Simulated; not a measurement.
# BeF: one candidate of a structure search, part 3 of 4

The task: take a trial cell of BeF to zero force and stress.

DFT PBE+D3(BJ), scalar-relativistic, plane waves, PAW.

## Step 5: Spin check on a coarse mesh

input.yaml reads:

```yaml
crystal:
  lattice:
    - [1.2593287818, 0.7270738112, 6.4810856882]
    - [-1.2593287818, 0.7270738112, 6.4810856882]
    - [0.0, -1.4541476223, 6.4810856882]
  atoms:
    - { symbol: Be, position: [0.3828819836, 0.3828819836, 0.3828819836] }
    - { symbol: Be, position: [0.6171180164, 0.6171180164, 0.6171180164] }
    - { symbol: F, position: [0.763682163, 0.763682163, 0.763682163], spin: 1.0 }
    - { symbol: F, position: [0.236317837, 0.236317837, 0.236317837], spin: 1.0 }
basis:
  ecutwfc: 420
kpoints:
  mp_grid: { grid: [6, 6, 6] }
hamiltonian:
  xc: pbe
  dispersion: d3bj
scf:
  occupations: { method: gaussian, width: 0.1 }
  lower_state_search: "off"
output:
  forces: true
  stress: true
  eigenvalues: true
  populations: true
magnetization:
  spin_polarized: true
```

Launch:

```bash
> dft run input.yaml --threads 1 --pin off --max-ram 2048MiB --backend cpu --events-out ev --progress --plain --runs-dir out
```

Output (excerpt; [...] marks lines left out):

```text
[...]
SCF converged after 18 iterations
Magnetization: -0.0001 μB (9.0000 up, 9.0000 down)
Absolute magnetization: 0.0001 μB (∫|ρ↑−ρ↓|, with the PAW one-centre terms)
Spin contamination: 0.0000 ħ² per cell (⟨S²⟩ above its minimum at these occupations)
[...]
--- Band table (eV; the first three rows and the last of 64) ---
  k-point 0 ↑: bands = ["-20.5943", "-20.4795", "-3.4464", "-1.3784", "0.4357", "0.4357", "0.4657", "0.4657", "1.7535", "10.9035", "11.4879", "16.5228", "17.0816", "19.0072"]
[...]
--- Löwdin populations: 4 sites ---
  site symbol       q [e]    m [muB]
     0     Be      0.8749    -0.0000
     1     Be      0.8749    -0.0000
     2      F      7.7110    -0.0000
     3      F      7.7110    -0.0000
  spilling = 0.046007 (of n_electrons = 18.000000)
```

Run time: 6.6 s. Hardware: 1 thread of Arm Neoverse V1, shared host; peak memory 0.27 GiB.

Site by site:

```csv
atom,Löwdin electrons
Be1,0.87
Be2,0.87
F3,7.71
F4,7.71
```

The Löwdin counts miss 0.83 of the 18 electrons, which the atomic orbitals do not span, so they are no charges.

The same cell is solved with trial moments on F. The largest site moment that stays is 0.00 μB and the cell's total 0.00 μB. The workflow keeps spin only above 0.25 μB on a site, so the next run goes without spin.

## Step 6: Relaxation on the finer mesh

The end of the coarse run is made exact in the group found at a tolerance of 0.06 Å and reduced to its primitive cell.

input.yaml reads:

```yaml
crystal:
  lattice:
    - [1.2593287818, 0.7270738112, 6.4810856882]
    - [-1.2593287818, 0.7270738112, 6.4810856882]
    - [0.0, -1.4541476223, 6.4810856882]
  atoms:
    - { symbol: Be, position: [0.3828819836, 0.3828819836, 0.3828819836] }
    - { symbol: Be, position: [0.6171180164, 0.6171180164, 0.6171180164] }
    - { symbol: F, position: [0.763682163, 0.763682163, 0.763682163] }
    - { symbol: F, position: [0.236317837, 0.236317837, 0.236317837] }
basis:
  ecutwfc: 420
kpoints:
  mp_grid: { grid: [24, 24, 24] }
hamiltonian:
  xc: pbe
  dispersion: d3bj
scf:
  occupations: { method: gaussian, width: 0.1 }
output:
  forces: true
  stress: true
  eigenvalues: true
relax:
  adjacent_minimum: "off"
  f_tol: 0.01
  max_steps: 80
  cell: { stress_tol: 0.05 }
```

Launch:

```bash
> dft run input.yaml --threads 1 --pin off --max-ram 2048MiB --backend cpu --events-out ev --progress --plain --runs-dir out
```

Output:

```text
Warning: RAYON_NUM_THREADS=1 ignored (pool sized by the plan → 1); use --threads N
basis.fft_grid_basis auto: the FFT boxes are laid along the combinations [[1, 0, -1], [0, 1, -1], [0, 0, 1]] of the cell's own vectors, 2.519, 2.519 and 6.642 Å long. The dense box has 18×18×45 points. Along the cell's own vectors, as sized, it would have 45×45×45, 6.25 times as many. Of the 12 symmetry operations that the crystal satisfies within crystal.symmetry.tolerance (time reversal apart; of a slab, those that keep its plane) the dense box along the cell's own vectors carries 12, and the one as laid loses 8 of those. basis.fft_grid_basis: typed keeps the cell's own vectors: state it where this run's energies or levels are differenced outside the engine with another run's, or held beside a run that keeps those vectors.
Engine: dft, aarch64-unknown-linux-gnu
Pseudopotentials: kind: paw
Pseudopotential: Be, paw, valence charge 2, recommended cutoff 420 eV (normal), Be.paw
Pseudopotential: F, paw, valence charge 7, recommended cutoff 420 eV (normal), F.paw
Functional definition: PBE
  parameter kappa = 0.804
  parameter beta = 0.06672455060314922
  exchange = pbe_x(kappa = kappa, mu = beta*pi^2/3)
  correlation = pbe_c(beta = beta)
Crystal: 4 atoms, lattice volume = 35.605 Å³
Basis set: ecut = 420 eV, 705 PW (Γ), FFT grids on a1−a3, a2−a3, a3, exchange–correlation on 36×36×90 points (8 copies of the dense FFT grid, shifted against one another)
Bands: 13, of which v1, the nominal top of the filled ones, is band 9 counted from 1 (8 counted from 0)
Symmetry: 12 space group operations
Space group: R-3m (ITA 166), of the structure as read, at distance tolerance 3.3e-5 Å
k-points: 1313 of 13824
Non-local potential: Be, projectors of the file, l = 0: 2, l = 1: 2, l = 2: 1
Non-local potential: F, projectors of the file, l = 0: 2, l = 1: 2, l = 2: 1
PAW form: soft (Blöchl's): semilocal exchange-correlation on the pseudo side does not see the compensation charge
PAW one-centre angular grid: Be, 110 points (default); XC on 64 Gauss nodes
PAW one-centre angular grid: F, 110 points (default); XC on 64 Gauss nodes
Initial density: superposition of atomic densities (neutral atoms: chi_scale 0, normalization atom), corrected by the library's trained network
Initial wavefunctions: pseudopotential atomic-orbital guess
Functional: x = pbe(κ = 0.804, μ = 0.2195149727645171), c = pbe(β = 0.06672455060314922)
SCF iter   1: F=—  HF=-1804.568283 eV  |F-HF|=—  |Δ(HF+E_count)|=         —  Δρ=7.57e-3  dr2=1.81e-2  ethr=1.77e-3  ⟨swp⟩=5.4  Hψ=101083  notcnv=0
preconditioner: auto → LDOS  [metal: Δε(μ)=0.007 eV  Ē_g=13.987 eV  σ=0.100 eV  W_gap=0.04  n_scr=4 (ndim 8)  ℏωp=23.3 eV  f_vac=0.066  D(μ)=0.49/eV (n_scr^D=2)  β→1.0]
SCF iter   2: F=—  HF=-1804.566451 eV  |F-HF|=—  |Δ(HF+E_count)|=   1.83e-3  Δρ=6.25e-3  dr2=7.21e-3  ethr=1.00e-4  ⟨swp⟩=2.3  Hψ=42750  notcnv=0
SCF iter   3: F=—  HF=-1804.564263 eV  |F-HF|=—  |Δ(HF+E_count)|=   2.19e-3  Δρ=1.32e-3  dr2=3.72e-4  ethr=4.00e-5  ⟨swp⟩=2.0  Hψ=27006  notcnv=0
SCF iter   4: F=—  HF=-1804.564174 eV  |F-HF|=—  |Δ(HF+E_count)|=   8.88e-5  Δρ=1.39e-4  dr2=6.92e-6  ethr=2.07e-6  ⟨swp⟩=2.0  Hψ=25849  notcnv=0
SCF iter   5: F=—  HF=-1804.564212 eV  |F-HF|=—  |Δ(HF+E_count)|=   3.81e-5  Δρ=3.01e-5  dr2=1.08e-7  ethr=3.85e-8  ⟨swp⟩=2.0  Hψ=26235  notcnv=0
SCF iter   6: F=-1804.564212 eV  HF=-1804.564212 eV  |F-HF|=5.44e-10  |Δ(HF+E_count)|=   1.78e-7  Δρ=3.07e-6  dr2=1.89e-9  ethr=5.56e-10  ⟨swp⟩=5.1  Hψ=78479  notcnv=0
SCF 1 converged in 6 iterations: F = -1804.564212 eV  dr2 = 1.89e-9
relax step   1: F+E_penalty+E_count = -1804.56421196 eV  Δ(F+E_penalty+E_count) = +0.000e0 eV  max|allowed force component| = 2.967e-2 eV/Å  Δτ_max = 0.0000 Å  P = -0.282 GPa  Ω = 35.605 Å³  (6 SCF iters, dr2 threshold 1.00e-7 eV, accepted)
Crystal: 4 atoms, lattice volume = 35.675 Å³
Initial density: handed on by an earlier stage of this run
Initial wavefunctions: those handed on with the density
iter 1 solved again at ethr=1.51e-6 eV; its pass at ethr=3.10e-3 eV (dr2=2.73e-4 eV) is discarded
SCF iter   1: F=—  HF=-1804.563999 eV  |F-HF|=—  |Δ(HF+E_count)|=         —  Δρ=1.37e-3  dr2=2.71e-4  ethr=1.51e-6  ⟨swp⟩=2.1  Hψ=116576  notcnv=0
preconditioner: auto → LDOS  [metal: Δε(μ)=0.005 eV  Ē_g=14.087 eV  σ=0.100 eV  W_gap=0.03  n_scr=4 (ndim 8)  ℏωp=23.3 eV  f_vac=0.078  D(μ)=0.51/eV (n_scr^D=2)  β→1.0]
SCF iter   2: F=—  HF=-1804.564039 eV  |F-HF|=—  |Δ(HF+E_count)|=   3.93e-5  Δρ=2.19e-4  dr2=2.94e-5  ethr=1.51e-6  ⟨swp⟩=2.0  Hψ=26278  notcnv=0
SCF iter   3: F=—  HF=-1804.564029 eV  |F-HF|=—  |Δ(HF+E_count)|=   1.02e-5  Δρ=6.74e-5  dr2=1.43e-6  ethr=1.63e-7  ⟨swp⟩=2.0  Hψ=26168  notcnv=0
SCF iter   4: F=-1804.564028 eV  HF=-1804.564028 eV  |F-HF|=1.35e-8  |Δ(HF+E_count)|=   5.10e-7  Δρ=1.28e-5  dr2=2.71e-8  ethr=1.57e-9  ⟨swp⟩=6.0  Hψ=84895  notcnv=0
SCF 2 converged in 4 iterations: F = -1804.564028 eV  dr2 = 2.71e-8
relax step   2: F+E_penalty+E_count = -1804.56402804 eV  Δ(F+E_penalty+E_count) = +1.839e-4 eV  max|allowed force component| = 3.604e-2 eV/Å  Δτ_max = 0.0111 Å  P = -0.030 GPa  Ω = 35.675 Å³  energy of the carried Pulay correction = -3.056e-4 eV  (4 SCF iters, dr2 threshold 2.82e-7 eV, accepted)
Crystal: 4 atoms, lattice volume = 35.649 Å³
iter 1 solved again at ethr=1.36e-7 eV; its pass at ethr=3.10e-3 eV (dr2=2.45e-5 eV) is discarded
SCF iter   1: F=—  HF=-1804.564255 eV  |F-HF|=—  |Δ(HF+E_count)|=         —  Δρ=4.27e-4  dr2=2.36e-5  ethr=1.36e-7  ⟨swp⟩=2.4  Hψ=113203  notcnv=0
preconditioner: auto → LDOS  [metal: Δε(μ)=0.005 eV  Ē_g=14.084 eV  σ=0.100 eV  W_gap=0.03  n_scr=4 (ndim 8)  ℏωp=23.3 eV  f_vac=0.073  D(μ)=0.51/eV (n_scr^D=2)  β→1.0]
SCF iter   2: F=—  HF=-1804.564295 eV  |F-HF|=—  |Δ(HF+E_count)|=   4.01e-5  Δρ=6.94e-5  dr2=2.82e-6  ethr=1.31e-7  ⟨swp⟩=2.1  Hψ=26839  notcnv=0
SCF iter   3: F=-1804.564294 eV  HF=-1804.564294 eV  |F-HF|=8.36e-8  |Δ(HF+E_count)|=   1.02e-6  Δρ=2.22e-5  dr2=1.19e-7  ethr=2.09e-9  ⟨swp⟩=6.6  Hψ=89598  notcnv=0
SCF 3 converged in 3 iterations: F = -1804.564294 eV  dr2 = 1.19e-7
relax step   3: F+E_penalty+E_count = -1804.56429356 eV  Δ(F+E_penalty+E_count) = -2.655e-4 eV  max|allowed force component| = 1.143e-2 eV/Å  Δτ_max = 0.0034 Å  P = -0.079 GPa  Ω = 35.649 Å³  energy of the carried Pulay correction = -1.908e-4 eV  (3 SCF iters, dr2 threshold 3.76e-7 eV, accepted)
Crystal: 4 atoms, lattice volume = 35.646 Å³
iter 1 solved again at ethr=4.29e-9 eV; its pass at ethr=3.10e-3 eV (dr2=7.73e-7 eV) is discarded
SCF iter   1: F=—  HF=-1804.564270 eV  |F-HF|=—  |Δ(HF+E_count)|=         —  Δρ=4.22e-5  dr2=7.23e-7  ethr=4.29e-9  ⟨swp⟩=1.9  Hψ=102435  notcnv=0
preconditioner: auto → LDOS  [metal: Δε(μ)=0.005 eV  Ē_g=14.087 eV  σ=0.100 eV  W_gap=0.03  n_scr=4 (ndim 8)  ℏωp=23.3 eV  f_vac=0.073  D(μ)=0.51/eV (n_scr^D=2)  β→1.0]
SCF iter   2: F=—  HF=-1804.564310 eV  |F-HF|=—  |Δ(HF+E_count)|=   4.07e-5  Δρ=3.63e-5  dr2=3.49e-7  ethr=4.02e-9  ⟨swp⟩=2.0  Hψ=28760  notcnv=0
SCF iter   3: F=-1804.564310 eV  HF=-1804.564310 eV  |F-HF|=4.08e-9  |Δ(HF+E_count)|=   1.46e-7  Δρ=5.99e-6  dr2=7.00e-9  ethr=8.92e-11  ⟨swp⟩=3.1  Hψ=72584  notcnv=0
SCF 4 converged in 3 iterations: F = -1804.564310 eV  dr2 = 7.00e-9
relax step   4: F+E_penalty+E_count = -1804.56431034 eV  Δ(F+E_penalty+E_count) = -1.679e-5 eV  max|allowed force component| = 6.896e-3 eV/Å  Δτ_max = 0.0002 Å  P = -0.058 GPa  Ω = 35.646 Å³  energy of the carried Pulay correction = -1.796e-4 eV  (3 SCF iters, dr2 threshold 1.61e-8 eV, accepted)
Crystal: 4 atoms, lattice volume = 35.647 Å³
iter 1 solved again at ethr=7.32e-9 eV; its pass at ethr=3.10e-3 eV (dr2=1.32e-6 eV) is discarded
SCF iter   1: F=—  HF=-1804.564270 eV  |F-HF|=—  |Δ(HF+E_count)|=         —  Δρ=1.28e-4  dr2=1.14e-6  ethr=7.32e-9  ⟨swp⟩=2.2  Hψ=113733  notcnv=0
preconditioner: auto → LDOS  [metal: Δε(μ)=0.005 eV  Ē_g=14.093 eV  σ=0.100 eV  W_gap=0.03  n_scr=4 (ndim 8)  ℏωp=23.3 eV  f_vac=0.074  D(μ)=0.51/eV (n_scr^D=2)  β→1.0]
SCF iter   2: F=—  HF=-1804.564311 eV  |F-HF|=—  |Δ(HF+E_count)|=   4.13e-5  Δρ=5.06e-5  dr2=4.18e-7  ethr=6.36e-9  ⟨swp⟩=2.0  Hψ=28901  notcnv=0
SCF iter   3: F=—  HF=-1804.564311 eV  |F-HF|=—  |Δ(HF+E_count)|=   1.30e-7  Δρ=1.63e-5  dr2=4.29e-8  ethr=2.32e-9  ⟨swp⟩=2.0  Hψ=28627  notcnv=0
SCF iter   4: F=-1804.564311 eV  HF=-1804.564311 eV  |F-HF|=4.83e-10  |Δ(HF+E_count)|=   1.36e-8  Δρ=2.23e-6  dr2=9.15e-10  ethr=5.01e-11  ⟨swp⟩=4.5  Hψ=59652  notcnv=0
SCF 5 converged in 4 iterations: F = -1804.564311 eV  dr2 = 9.15e-10
relax step   5: F+E_penalty+E_count = -1804.56431082 eV  Δ(F+E_penalty+E_count) = -4.822e-7 eV  max|allowed force component| = 1.768e-3 eV/Å  Δτ_max = 0.0009 Å  P = -0.000 GPa  Ω = 35.647 Å³  energy of the carried Pulay correction = -1.832e-4 eV  (4 SCF iters, dr2 threshold 9.01e-9 eV, accepted)
Initial wavefunctions: pseudopotential atomic-orbital guess (no wavefunctions were taken with the density)
iter 1 solved again at ethr=6.81e-8 eV; its pass at ethr=3.10e-3 eV (dr2=1.23e-5 eV) is discarded
SCF iter   1: F=—  HF=-1804.564478 eV  |F-HF|=—  |Δ(HF+E_count)|=         —  Δρ=3.38e-5  dr2=5.22e-8  ethr=6.81e-8  ⟨swp⟩=3.2  Hψ=152596  notcnv=0
preconditioner: auto → LDOS  [metal: Δε(μ)=0.005 eV  Ē_g=14.093 eV  σ=0.100 eV  W_gap=0.03  n_scr=4 (ndim 8)  ℏωp=23.3 eV  f_vac=0.073  D(μ)=0.51/eV (n_scr^D=2)  β→1.0]
SCF iter   2: F=—  HF=-1804.564520 eV  |F-HF|=—  |Δ(HF+E_count)|=   4.14e-5  Δρ=7.30e-6  dr2=8.63e-9  ethr=2.90e-10  ⟨swp⟩=2.0  Hψ=28977  notcnv=0
SCF iter   3: F=—  HF=-1804.564520 eV  |F-HF|=—  |Δ(HF+E_count)|=   1.09e-9  Δρ=4.43e-6  dr2=3.47e-9  ethr=4.80e-11  ⟨swp⟩=2.0  Hψ=28903  notcnv=0
SCF iter   4: F=—  HF=-1804.564520 eV  |F-HF|=—  |Δ(HF+E_count)|=  9.88e-10  Δρ=1.54e-6  dr2=4.17e-10  ethr=1.93e-11  ⟨swp⟩=2.6  Hψ=28831  notcnv=0
SCF iter   5: F=-1804.564520 eV  HF=-1804.564520 eV  |F-HF|=1.55e-11  |Δ(HF+E_count)|=  1.38e-10  Δρ=3.29e-7  dr2=1.84e-11  ethr=1.00e-12  ⟨swp⟩=3.8  Hψ=73730  notcnv=0
SCF 6 converged in 5 iterations: F = -1804.564520 eV  dr2 = 1.84e-11
relax step   6: F+E_penalty+E_count = -1804.56451962 eV  Δ(F+E_penalty+E_count) = -2.088e-4 eV  max|allowed force component| = 1.627e-3 eV/Å  Δτ_max = 0.0000 Å  P = +0.013 GPa  Ω = 35.647 Å³  stress off target by 5.71e-2 GPa  SCF on the basis re-selected at this cell (its energy is not comparable with the rows above)  (5 SCF iters)
basis re-selected at this cell: Δ(F+E_penalty+E_count) = -2.088e-4 eV, ΔP = +0.013 GPa vs the last step (what re-selecting the basis moved, of the pressure what is left beyond the Pulay correction that the steps carried, after the strain that the cell walked since its last selection, with what the two solves' SCF thresholds leave and, on support functions, any second-order correction that the steps lacked; it is no measure of the basis error at this ecutwfc). This SCF's stress stands 5.71e-2 GPa from its target on what of the cell is left free (relax.cell.stress_tol is 5.00e-2 GPa) and its largest allowed force component is 1.63e-3 eV/Å (relax.f_tol is 1.00e-2 eV/Å): not within both, so this SCF does not close the relaxation
Crystal: 4 atoms, lattice volume = 35.665 Å³
iter 1 solved again at ethr=3.10e-8 eV; its pass at ethr=3.10e-3 eV (dr2=5.58e-6 eV) is discarded
SCF iter   1: F=—  HF=-1804.564404 eV  |F-HF|=—  |Δ(HF+E_count)|=         —  Δρ=1.16e-4  dr2=5.88e-6  ethr=3.10e-8  ⟨swp⟩=2.0  Hψ=111661  notcnv=0
preconditioner: auto → LDOS  [metal: Δε(μ)=0.005 eV  Ē_g=14.092 eV  σ=0.100 eV  W_gap=0.03  n_scr=4 (ndim 8)  ℏωp=23.3 eV  f_vac=0.075  D(μ)=0.51/eV (n_scr^D=2)  β→1.0]
SCF iter   2: F=—  HF=-1804.564445 eV  |F-HF|=—  |Δ(HF+E_count)|=   4.08e-5  Δρ=3.95e-5  dr2=8.69e-7  ethr=3.10e-8  ⟨swp⟩=2.0  Hψ=26300  notcnv=0
SCF iter   3: F=—  HF=-1804.564444 eV  |F-HF|=—  |Δ(HF+E_count)|=   3.40e-7  Δρ=1.28e-5  dr2=4.70e-8  ethr=4.83e-9  ⟨swp⟩=2.0  Hψ=26249  notcnv=0
SCF iter   4: F=-1804.564444 eV  HF=-1804.564444 eV  |F-HF|=3.25e-9  |Δ(HF+E_count)|=   1.62e-8  Δρ=4.31e-6  dr2=3.94e-9  ethr=4.53e-11  ⟨swp⟩=4.9  Hψ=65604  notcnv=0
SCF 7 converged in 4 iterations: F = -1804.564444 eV  dr2 = 3.94e-9
relax step   7: F+E_penalty+E_count = -1804.56444436 eV  Δ(F+E_penalty+E_count) = +7.526e-5 eV  max|allowed force component| = 1.890e-4 eV/Å  Δτ_max = 0.0009 Å  P = +0.005 GPa  Ω = 35.665 Å³  energy of the carried Pulay correction = -7.922e-5 eV  (4 SCF iters, dr2 threshold 8.15e-9 eV, accepted)
iter 1 solved again at ethr=6.96e-8 eV; its pass at ethr=3.10e-3 eV (dr2=1.25e-5 eV) is discarded
SCF iter   1: F=—  HF=-1804.564488 eV  |F-HF|=—  |Δ(HF+E_count)|=         —  Δρ=9.06e-6  dr2=5.93e-9  ethr=6.96e-8  ⟨swp⟩=3.2  Hψ=152432  notcnv=0
preconditioner: auto → LDOS  [metal: Δε(μ)=0.005 eV  Ē_g=14.091 eV  σ=0.100 eV  W_gap=0.03  n_scr=4 (ndim 8)  ℏωp=23.3 eV  f_vac=0.074  D(μ)=0.51/eV (n_scr^D=2)  β→1.0]
SCF iter   2: F=—  HF=-1804.564530 eV  |F-HF|=—  |Δ(HF+E_count)|=   4.20e-5  Δρ=4.02e-6  dr2=2.51e-9  ethr=3.30e-11  ⟨swp⟩=3.2  Hψ=35552  notcnv=0
SCF iter   3: F=—  HF=-1804.564530 eV  |F-HF|=—  |Δ(HF+E_count)|=  1.58e-10  Δρ=1.53e-6  dr2=3.64e-10  ethr=1.40e-11  ⟨swp⟩=2.0  Hψ=28297  notcnv=0
SCF iter   4: F=-1804.564530 eV  HF=-1804.564530 eV  |F-HF|=2.27e-12  |Δ(HF+E_count)|=  1.14e-11  Δρ=1.40e-7  dr2=2.12e-12  ethr=1.00e-12  ⟨swp⟩=4.0  Hψ=78549  notcnv=0
SCF 8 converged in 4 iterations: F = -1804.564530 eV  dr2 = 2.12e-12
relax step   8: F+E_penalty+E_count = -1804.56453016 eV  Δ(F+E_penalty+E_count) = -8.580e-5 eV  max|allowed force component| = 1.627e-4 eV/Å  Δτ_max = 0.0000 Å  P = +0.007 GPa  Ω = 35.665 Å³  stress off target by 1.59e-2 GPa  SCF on the basis re-selected at this cell (its energy is not comparable with the rows above)  (4 SCF iters)
basis re-selected at this cell: Δ(F+E_penalty+E_count) = -8.580e-5 eV, ΔP = +0.002 GPa vs the last step (what re-selecting the basis moved, of the pressure what is left beyond the Pulay correction that the steps carried, after the strain that the cell walked since its last selection, with what the two solves' SCF thresholds leave and, on support functions, any second-order correction that the steps lacked; it is no measure of the basis error at this ecutwfc). This SCF's stress stands 1.59e-2 GPa from its target on what of the cell is left free (relax.cell.stress_tol is 5.00e-2 GPa) and its largest allowed force component is 1.63e-4 eV/Å (relax.f_tol is 1.00e-2 eV/Å): within both
SCF converged after 4 iterations
Free energy (F): -1804.564530 eV
Harris-Foulkes:  -1804.564530 eV  (|F-HF|=2.27e-12)
Internal energy: -1804.561986 eV  (E = F + TS)
E sigma→0 (E₀):  -1804.563258 eV
Entropy (-TS):   -0.002545 eV (-0.636 meV/atom)
Fermi energy:    7.468037 eV
--- Per-component energies (eV) ---
  E_band       = -88.605211
  E_kinetic    = 454.634264
  E_local      = -1299.736685  (includes V_loc(G=0)·N_el)
  E_nonlocal   = 155.173366
  E_hartree    = 490.944989
  E_xc         = -198.380010
  E_vxc        = -245.328224  (∫ρ·V_xc dr)
  E_paw        = -520.294918  (= ΣΔE_a)
  E_vpaw       = -135.242059  (= ΣTr[D̂ρ^β])
  E_aug_tail   = 0.004185  (compensation charges beyond the density's cutoff)
  E_ewald      = -886.320520
  E_disp       = -0.586657  (pairwise vdW)
  E_smearing   = -0.002545  (= −TS)
  E_closure    = 0.000000  (closes the sum)
  Σ components = -1804.564530   (vs F -1804.564530, Δ=0.00e0)
--- Forces (eV/Å), atoms counted from 1 ---
  atom   1  Be     0.00000000    -0.00000000     0.00000935
  atom   2  Be     0.00000000     0.00000000    -0.00000935
  atom   3  F      0.00000000    -0.00000000    -0.00016272
  atom   4  F      0.00000000     0.00000000     0.00016272
  max |Σ_I F_I| component: 2.71e-20 eV/Å
--- Stress (GPa, compression-positive) ---
        0.002684      -0.000000      -0.000000
       -0.000000       0.002684       0.000000
       -0.000000       0.000000       0.015936
  P = ⅓ Tr σ = 0.0071 GPa (0.071 kbar)
--- Band table (eV; the first three rows and the last of 1313) ---
  k-point 0: bands = ["-20.6133", "-20.5056", "-3.4928", "-1.4248", "0.4371", "0.4371", "0.4656", "0.4656", "1.6941", "10.8891", "11.4777", "16.5284", "16.9450"]
  k-point 1: bands = ["-20.5971", "-20.4902", "-3.4651", "-1.4173", "0.3537", "0.3703", "0.4196", "0.4489", "1.7393", "10.9320", "11.5680", "16.5590", "16.9601"]
  k-point 2: bands = ["-20.5494", "-20.4449", "-3.3831", "-1.3963", "0.1033", "0.1144", "0.3696", "0.3987", "1.8641", "11.0551", "11.8207", "16.6330", "16.9933"]
  k-point 1312: bands = ["-20.5936", "-20.5260", "-3.0919", "-2.1685", "0.4485", "0.4485", "0.4547", "0.4547", "2.2220", "9.7536", "12.9445", "15.0180", "18.2826"]
--- Relaxed structure (6 steps of the walk, 6 accepted, 2 SCFs on fresh bases) ---
  F+E_penalty+E_count = -1804.56453016 eV   max|allowed force component| = 1.627e-4 eV/Å   (the final SCF, on the basis selected at the relaxed cell)
  cell:  # Å, volume = 35.6650 Å³
    - [1.2577613977500774, 0.726168881584064, 6.5081169053337655]
    - [-1.2577613977500774, 0.726168881584064, 6.5081169053337655]
    - [-5.935540434444393e-34, -1.4523377631179197, 6.508116905339367]
  atoms:
    - { symbol: Be, position: [0.3825316404101404, 0.3825316404101404, 0.38253164041014037] }
    - { symbol: Be, position: [0.6174683595898595, 0.6174683595898595, 0.6174683595898595] }
    - { symbol: F, position: [0.763187575738258, 0.763187575738258, 0.763187575738258] }
    - { symbol: F, position: [0.236812424261742, 0.236812424261742, 0.236812424261742] }
```

Run time: 5.6 min. Hardware: 1 thread of Arm Neoverse V1, shared host; peak memory 0.84 GiB.

The steps of the relaxation:

```csv
step,E - E(step 1) (eV/cell),largest force component (eV/Å),pressure (GPa),volume (Å³)
1,0.0000,0.0297,-0.28,35.61
2,0.0002,0.0360,-0.03,35.68
3,-0.0001,0.0114,-0.08,35.65
4,-0.0001,0.0069,-0.06,35.65
5,-0.0001,0.0018,0.00,35.65
6,-0.0003,0.0016,0.01,35.65
7,-0.0002,0.0002,0.00,35.67
8,-0.0003,0.0002,0.01,35.67
```

Step 1 is the start. Steps 6, 8 each repeat the geometry before them on a plane-wave basis chosen anew, so the energy can jump there without any move.

Lengths and angles in the start's conventional setting:

|  | before | after | change |
| --- | --- | --- | --- |
| a (Å) | 2.519 | 2.516 | -0.1 % |
| b (Å) | 2.519 | 2.516 | -0.1 % |
| c (Å) | 19.443 | 19.524 | +0.4 % |
| volume (Å³/atom) | 8.90 | 8.92 | +0.2 % |
| shortest distance (Å) | 1.722 | 1.721 | -0.1 % |
| space group (0.01 Å) | R-3m | R-3m | same |

Forces and stress were held to the start's 12 operations: a distortion of lower symmetry was not tested.

(Continued in part 4 of 4.)
